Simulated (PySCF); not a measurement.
**NEVPT2(9,9)/6-31G(d) (spherical functions, max memory mb 1860) run of SiHSClF (SMILES F[SiH]([S])Cl)**

Aim: the vertical ionisation energy of SiHSClF at NEVPT2(9,9)/6-31G* (spherical functions, max memory mb 1860), from 2 runs. Input form: a Python script.

The results are computed with PySCF 2.14.0.

**1. Starting point**

SiHSClF: 5 atoms, total charge 0, spin state doublet. SMILES: `F[SiH]([S])Cl`. The shape is that of a PBE0-D4/def2-TZVP optimisation.

Bond lengths: F1–Si2 1.586 Å, Si2–S3 2.101 Å, Si2–Cl4 2.036 Å, Si2–H5 1.473 Å. Angles: F1–Si2–S3 112.6°, F1–Si2–Cl4 108.5°, S3–Si2–Cl4 104.7°, F1–Si2–H5 106.8°, S3–Si2–H5 113.2°, Cl4–Si2–H5 111.1°.

**2. A single-point energy at NEVPT2(9,9)/6-31G(d) (spherical functions, max memory mb 1860)**

Input file run.py:

```python
# F[SiH]([S])Cl
import numpy
from pyscf import gto, scf, mp, mcscf, mrpt

system = gto.M(
    atom='''
F      0.063800    -0.754400     1.465300
Si     0.139200    -0.051800     0.044900
S     -0.590500     1.918200     0.079800
Cl    -1.102000    -1.040800    -1.230100
H      1.539400    -0.144800    -0.401400
''',
    spin=1,
    basis='6-31g*',
    verbose=3,
    charge=0,
    max_memory=1860,
)

hf = system.ROHF()
hf.conv_tol = 1e-10
hf.kernel()
if not hf.converged:
    hf = hf.newton().run(hf.mo_coeff, hf.mo_occ)

pt = mp.MP2(scf.addons.convert_to_uhf(hf)).run()
noons, natorbs = mcscf.addons.make_natural_orbitals(pt)
print('natural occupations', numpy.round(noons[:40], 4))
cas = mcscf.CASSCF(hf, 9, 9)
cas.fix_spin_(ss=0.75)
cas.natorb = True
cas.kernel(natorbs)
e_pt2 = mrpt.NEVPT(cas).kernel()
e_final = cas.e_tot + e_pt2
print('Final energy', e_final)
```

Command:

```
$ OMP_NUM_THREADS=1 python run.py
```

Standard output:

```text
converged SCF energy = -1246.04562676586
E(UMP2) = -1246.53822322199  E_corr = -0.492596456130815
E(SCS-UMP2) = -1246.52295942172  E_corr = -0.47733265586065
natural occupations [2.     2.     2.     1.9999 1.9999 1.9999 1.9999 1.9998 1.9998 1.9998
 1.9998 1.9998 1.9997 1.9996 1.9996 1.9996 1.9905 1.988  1.983  1.9801
 1.9737 1.9734 1.9714 1.9702 1.9698 1.969  1.9651 1.9623 0.994  0.0307
 0.025  0.0231 0.0217 0.0164 0.0144 0.0133 0.0115 0.0103 0.0102 0.0102]
CASSCF energy = -1246.15090194862
CASCI E = -1246.15090194862  E(CI) = -22.5843590489803  S^2 = 0.7500000
Sr    (-1)',   E = -0.00631848303932
Si    (+1)',   E = -0.00161220720835
Sijrs (0)  ,   E = -0.18482300257681
Sijr  (+1) ,   E = -0.02017963865176
Srsi  (-1) ,   E = -0.04469669675150
Srs   (-2) ,   E = -0.04831873923011
Sij   (+2) ,   E = -0.00249417682242
Sir   (0)' ,   E = -0.06001516497202
Nevpt2 Energy = -0.368458109252307
Final energy -1246.5193600578702
```

Run time: 54 s. Hardware: 1 thread of Arm Neoverse V1, shared host; peak memory 0.24 GiB.

**3. The singlet cation**

Input file job.py:

```python
import numpy
from pyscf import gto, scf, mp, mcscf, mrpt

mol = gto.M(
    atom=[
    ('F', (0.063800, -0.754400, 1.465300)),
    ('Si', (0.139200, -0.051800, 0.044900)),
    ('S', (-0.590500, 1.918200, 0.079800)),
    ('Cl', (-1.102000, -1.040800, -1.230100)),
    ('H', (1.539400, -0.144800, -0.401400)),
],
    max_memory=1860,
    basis='6-31g*',
    charge=1,
    verbose=3,
)

myscf = scf.RHF(mol)
myscf.conv_tol = 1e-10
myscf.kernel()
if not myscf.converged:
    myscf = myscf.newton().run(myscf.mo_coeff, myscf.mo_occ)

pt = mp.MP2(scf.addons.convert_to_uhf(myscf)).run()
noons, natorbs = mcscf.addons.make_natural_orbitals(pt)
print('natural occupations', numpy.round(noons[:40], 4))
cas = mcscf.CASSCF(myscf, 9, 8)
cas.fix_spin_(ss=0.0)
cas.natorb = True
cas.kernel(natorbs)
e_pt2 = mrpt.NEVPT(cas).kernel()
e_tot = cas.e_tot + e_pt2
print('E = %.10f Eh' % e_tot)
```

Command:

```
$ OMP_NUM_THREADS=1 python job.py
```

Standard output:

```text
converged SCF energy = -1245.61966687234
E(UMP2) = -1246.1120910479  E_corr = -0.492424175556408
E(SCS-UMP2) = -1246.10101860591  E_corr = -0.481351733564693
natural occupations [2.     2.     2.     1.9999 1.9999 1.9999 1.9999 1.9998 1.9998 1.9998
 1.9998 1.9998 1.9997 1.9996 1.9996 1.9996 1.9904 1.9871 1.9803 1.9762
 1.973  1.972  1.9706 1.9687 1.9683 1.9654 1.9643 1.9549 0.0365 0.0305
 0.0257 0.0225 0.0216 0.0156 0.0143 0.0126 0.0111 0.0102 0.0101 0.0098]
CASSCF energy = -1245.69377837432
CASCI E = -1245.69377837432  E(CI) = -15.4390946238652  S^2 = 0.0000000
Sr    (-1)',   E = -0.02161373695502
Si    (+1)',   E = -0.00294723322151
Sijrs (0)  ,   E = -0.24571047045294
Sijr  (+1) ,   E = -0.02374286737440
Srsi  (-1) ,   E = -0.03702208181319
Srs   (-2) ,   E = -0.03841183297406
Sij   (+2) ,   E = -0.00339749636058
Sir   (0)' ,   E = -0.03910341662635
Nevpt2 Energy = -0.411949135778048
E = -1246.1057275101 Eh
```

Wall time 27 s (1 thread of Arm Neoverse V1, shared host); peak memory 0.23 GiB.

**4. Outcome**


| quantity | value |
| --- | --- |
| doublet SiHSClF: total energy | -1246.51936 Eh |
| doublet SiHSClF: dipole moment (Hartree–Fock density) | 1.50 D |
| singlet cation: total energy | -1246.10573 Eh |
| singlet cation: HOMO energy (Hartree–Fock orbitals) | -18.37 eV |
| singlet cation: LUMO energy (Hartree–Fock orbitals) | -10.37 eV |
| singlet cation: HOMO–LUMO gap (Hartree–Fock orbitals) | 8.00 eV |
| vertical ionisation energy (to the singlet cation) | 11.256 eV |

**Reading.** Removing an electron at fixed nuclei costs 11.26 eV (1086 kJ/mol). Only the singlet of the ionised species was computed; a triplet could lie lower. Mulliken charges (singlet cation) of the mean-field density run from -0.46 on F1 to +1.11 on Si2.
